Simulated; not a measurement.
# C2H7GeN: atomisation energy, by script

How much energy holds C2H7GeN together? Aim: an atomisation energy, for C2H7GeN, run from a script. SMILES: C[N]1[CH2][GeH2]1.

All numbers are computed with an electronic-structure code, driven from Python. Level of theory: CAM-B3LYP/cc-pVDZ.

**1. The system**

Bond lengths: C1–N2 1.403 Å, N2–C3 1.420 Å, N2–Ge4 1.945 Å, C3–Ge4 1.946 Å, C1–H5 1.133 Å, C1–H6 1.146 Å, C1–H7 1.147 Å, C3–H8 1.043 Å, C3–H9 1.170 Å, Ge4–H10 1.475 Å, Ge4–H11 1.592 Å. Angles (14 of 21 angles, heavy atoms first): C1–N2–C3 110.1°, C1–N2–Ge4 110.6°, C3–N2–Ge4 68.6°, N2–C3–Ge4 68.6°, N2–Ge4–C3 42.8°, N2–C1–H5 117.7°, N2–C1–H6 112.0°, N2–C1–H7 110.0°, N2–C3–H8 118.3°, N2–C3–H9 109.8°, Ge4–C3–H8 119.1°, Ge4–C3–H9 111.8°, N2–Ge4–H10 110.8°, N2–Ge4–H11 106.4°.

No structure file is read: the coordinates are typed or built in the script.

**2. The code**

c2h7gen_tae.py

```python
"""Atomisation energy of C2H7GeN at the given geometry."""

from collections import Counter

import dft as az


def energy_of(molecule, charge=0, unpaired=0):
    calc = molecule.calculation().basis(gaussian="cc-pVDZ").functional("cam_b3lyp")
    if charge:
        calc = calc.charge(charge)
    if unpaired:
        calc = calc.spin("collinear", total=unpaired)
    return calc.run().report["free_energy_ev"]

geometry_ang = [
    ("C", (-0.8049, 1.055, 0.0418)),
    ("N", (0.4367, 0.5139, 0.4078)),
    ("C", (0.2646, -0.798, 0.9219)),
    ("Ge", (1.0026, -0.8314, -0.8785)),
    ("H", (-1.5544, 0.3654, -0.4548)),
    ("H", (-1.3387, 1.5444, 0.9306)),
    ("H", (-0.6528, 1.9278, -0.687)),
    ("H", (-0.7062, -1.1446, 1.0778)),
    ("H", (1.0813, -1.0175, 1.7309)),
    ("H", (2.464, -0.7881, -1.0711)),
    ("H", (-0.1268, -0.8841, -1.9987)),
]
c2h7gen = az.Crystal.molecule()
for symbol, xyz in geometry_ang:
    c2h7gen = c2h7gen.atom(symbol, xyz)

# Hund ground states
unpaired = {"C": 2, "N": 3, "Ge": 2, "H": 1}
counts = Counter(site.symbol for site in c2h7gen.cartesian_sites)
atom_energy = {s: energy_of(az.Crystal.molecule().atom(s, (0, 0, 0)), 0, unpaired[s]) for s in counts}
whole = energy_of(c2h7gen, 0, 0)
for s, e in atom_energy.items():
    print(f"{s:2s} x{counts[s]}  {e:14.5f} eV")
print(f"C2H7GeN: {whole:.5f} eV")
split = sum(counts[s] * e for s, e in atom_energy.items()) - whole
print(f"atomisation energy (no zero-point term): {96.485332 * split:.1f} kJ/mol, {split / sum(counts.values()):.3f} eV an atom")
```

**3. The input behind the calls**

The package turns the script's settings into the engine's input (first run):

```yaml
crystal:
  periodic: [false, false, false]
  atoms:
    - { symbol: C, position_ang: [0.0, 0.0, 0.0] }
basis:
  gaussian:
    orbitals: cc-pVDZ
hamiltonian:
  xc: cam_b3lyp
magnetization:
  spin_polarized: true
  initial_magnetization: 2.0
```

**4. Launch**

Started as:

```bash
python c2h7gen_tae.py
```

The log of the run:

```text
C  x2     -1029.38945 eV
N  x1     -1484.85634 eV
Ge x1    -56518.32195 eV
H  x7       -13.54839 eV
C2H7GeN: -60194.31174 eV
atomisation energy (no zero-point term): 3619.7 kJ/mol, 3.411 eV an atom
```

Run time: 7.8 s. Hardware: 1 thread of Intel Xeon Platinum 8259CL at 2.50GHz (Skylake/Cascade Lake), shared host; peak memory 0.32 GiB.

**5. Inputs of later runs**

The engine's inputs for some of the other runs:

Run 3, against run 1:

```diff
@@ -4 +4 @@
-    - { symbol: C, position_ang: [0.0, 0.0, 0.0] }
+    - { symbol: Ge, position_ang: [0.0, 0.0, 0.0] }
```

Run 4, against run 1:

```diff
@@ -4 +4 @@
-    - { symbol: C, position_ang: [0.0, 0.0, 0.0] }
+    - { symbol: H, position_ang: [0.0, 0.0, 0.0] }
@@ -12 +12 @@
-  initial_magnetization: 2.0
+  initial_magnetization: 1.0
```

Run 5, against run 1:

```diff
@@ -4 +4,11 @@
-    - { symbol: C, position_ang: [0.0, 0.0, 0.0] }
+    - { symbol: C, position_ang: [-0.8049, 1.055, 0.0418] }
+    - { symbol: "N", position_ang: [0.4367, 0.5139, 0.4078] }
+    - { symbol: C, position_ang: [0.2646, -0.798, 0.9219] }
+    - { symbol: Ge, position_ang: [1.0026, -0.8314, -0.8785] }
+    - { symbol: H, position_ang: [-1.5544, 0.3654, -0.4548] }
+    - { symbol: H, position_ang: [-1.3387, 1.5444, 0.9306] }
+    - { symbol: H, position_ang: [-0.6528, 1.9278, -0.687] }
+    - { symbol: H, position_ang: [-0.7062, -1.1446, 1.0778] }
+    - { symbol: H, position_ang: [1.0813, -1.0175, 1.7309] }
+    - { symbol: H, position_ang: [2.464, -0.7881, -1.0711] }
+    - { symbol: H, position_ang: [-0.1268, -0.8841, -1.9987] }
@@ -10,3 +19,0 @@
-magnetization:
-  spin_polarized: true
-  initial_magnetization: 2.0
```

Lines on the test bed's own set-up are left out of the output.

**6. The runs side by side**

One row for each of the 5 runs:

```
run   system  unpaired or total moment  energy (eV)  <S²>  SCF cycles  CPU time (s)
  1        C                         2   -1029.3894  2.00          11          0.19
  2        N                         3   -1484.8563  3.75          10          0.19
  3       Ge                         2  -56518.3220  2.00          10          0.53
  4        H                         1     -13.5484  0.75           8          0.09
  5  C2H7GeN                   not set  -60194.3117  0.00          18           5.9
```

Totals carry meaning only in balanced differences at one level of theory.

**7. What came out**

| quantity | value |
| --- | --- |
| atomisation energy, no zero point | 3619.7 kJ/mol |
| runs compared | 5 |

**Reading.** Zero-point motion and spin-orbit terms of the atoms are left out, and both would lower it. 3619.7 kJ/mol from the electronic energies, without the zero-point term. The geometry is a force-field or estimated start, not a minimum of this method, and the basis set is short of its limit. All parts are taken at fixed geometry, without zero-point energy.
